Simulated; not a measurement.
# UHF/3-21G run of GeH3O (SMILES [O][GeH3])

What is the electronic atomisation energy of GeH3O at UHF/3-21G? 

The results are computed with an electronic-structure code.

53 further runs of the same task are left out: 1 that didn't finish, 52 set aside as unsound or not needed. Runs told in other sessions of the task aren't counted.

**1. The molecule**

GeH3O: 5 atoms, total charge 0, spin state doublet. SMILES: `[O][GeH3]`. Geometry: relaxed at PBE0-D4/def2-TZVP.

Bond lengths: O1–Ge2 1.795 Å, Ge2–H3 1.536 Å, Ge2–H4 1.536 Å, Ge2–H5 1.537 Å. Angles: O1–Ge2–H3 109.7°, O1–Ge2–H4 109.7°, O1–Ge2–H5 102.4°, H3–Ge2–H4 111.5°, H3–Ge2–H5 111.6°, H4–Ge2–H5 111.6°.

**2. The energy at UHF/3-21G**

Input file in.yaml:

```yaml
crystal:
  periodic: [false, false, false]
  atoms:
    - {symbol: O, position_ang: [-1.443900, 0.418600, 0.777300]}
    - {symbol: Ge, position_ang: [0.072300, -0.056300, -0.056900]}
    - {symbol: H, position_ang: [-0.162200, -0.091200, -1.574700]}
    - {symbol: H, position_ang: [0.548000, -1.418100, 0.471500]}
    - {symbol: H, position_ang: [1.035700, 1.073400, 0.341400]}
basis:
  gaussian: {orbitals: 3-21G-spherical.json}
output: {orbitals: {seedname: orbitals}}
magnetization: {spin_polarized: true, initial_magnetization: 1}
accuracy: high
hamiltonian: {xc: hf}
```

The basis set 3-21G is read from a file made from the Basis Set Exchange's data (not shown).

On the command line:

```bash
$ dft run in.yaml --threads 1 --pin off --max-ram 3480MiB --events-out events.jsonl --progress --plain --runs-dir runs
```

The program printed:

```text
Warning: RAYON_NUM_THREADS=1 ignored (pool sized by the plan → 1); use --threads N
Functional definition: HF
  name "HF"
  exchange = exact_x
  correlation = 0
621 factors; integrals over basis functions are off by at most 5.0e-9 eV
mean field evaluation 1: about -58267.1131 eV, gradient 2.6e1 eV
mean field evaluation 2: about -58267.1280 eV, gradient 2.6e1 eV
mean field evaluation 4: about -58272.5069 eV, gradient 4.7e0 eV
mean field evaluation 8: about -58272.8609 eV, gradient 4.3e-1 eV
mean field evaluation 16: about -58272.8673 eV, gradient 1.3e-7 eV
mean field evaluation 32: about -58272.7983 eV, gradient 1.3e-1 eV
mean field evaluation 64: about -58263.2160 eV, gradient 1.2e1 eV
mean field evaluation 96: about -58272.8179 eV, gradient 1.5e0 eV
mean field -58272.86733983 eV, -2141.4883759707 hartree, gradient 1.2e-8 eV, S^2 0.755883; 3 other end points of the search recorded, 0 dependent functions left out
reference -58272.86733983 eV, -2141.4883759707 hartree; 22, 21 occupied and 15, 16 virtual orbitals, 621 factors
Total energy: -58272.86733983 eV, -2141.4883759707 hartree
```

It took 0.99 s on 1 thread of Arm Neoverse V1, shared host; peak memory 0.093 GiB.

**3. The Ge atom at the same level**

Input file input.yaml:

```yaml
basis:
  gaussian:
    orbitals: 3-21G-spherical.json
crystal:
  periodic: [false, false, false]
  atoms:
    - {symbol: Ge, position_ang: [0.000000, 0.000000, 0.000000]}
magnetization:
  spin_polarized: true
  initial_magnetization: 2
hamiltonian:
  xc: hf
accuracy: high
```

The basis set 3-21G is read from a file made from the Basis Set Exchange's data (not shown).

Run the same way, it converges to -2065.29167 Eh (log not shown).

**4. The H atom at the same level**

Input file run.yaml:

```yaml
basis:
  gaussian:
    orbitals: 3-21G.json
crystal:
  periodic: [false, false, false]
  atoms:
    - {symbol: H, position_ang: [0.000000, 0.000000, 0.000000]}
magnetization:
  spin_polarized: true
  initial_magnetization: 1
hamiltonian:
  xc: hf
accuracy: high
```

The basis set 3-21G is read from a file made from the Basis Set Exchange's data (not shown).

Run the same way, it converges to -0.49620 Eh (log not shown).

**5. The O atom at the same level**

Input file input.yaml:

```yaml
crystal:
  periodic: [false, false, false]
  atoms:
    - {symbol: O, position_ang: [0.000000, 0.000000, 0.000000]}
basis:
  gaussian: {orbitals: 3-21G.json}
total_charge: 0
magnetization: {spin_polarized: true, initial_magnetization: 2}
hamiltonian: {xc: hf}
accuracy: high
```

The basis set 3-21G is read from a file made from the Basis Set Exchange's data (not shown).

Run the same way, it converges to -74.39366 Eh (log not shown).

**6. Outcome**

Level: UHF/3-21G.

| quantity | value |
| --- | --- |
| molecule: total energy | -2141.48838 Eh |
| molecule: HOMO energy (highest over α and β) | -11.86 eV |
| molecule: LUMO energy (lowest over α and β) | 2.80 eV |
| molecule: ⟨S²⟩ | 0.756 |
| Ge atom: total energy | -2065.29167 Eh |
| Ge atom: ⟨S²⟩ | 2.000 |
| H atom: total energy | -0.49620 Eh |
| H atom: ⟨S²⟩ | 0.750 |
| O atom: total energy | -74.39366 Eh |
| O atom: ⟨S²⟩ | 2.001 |
| electronic atomisation energy | 8.557 eV |

In words: Taking the molecule apart into free atoms costs 8.56 eV (197 kcal/mol), before zero-point energy and without spin-orbit coupling. Hartree–Fock lacks the correlation of the bonding pairs, which as a rule makes this value much too low; in minimal bases other errors can mask that. The basis has no polarisation functions, which makes bonds too weak.
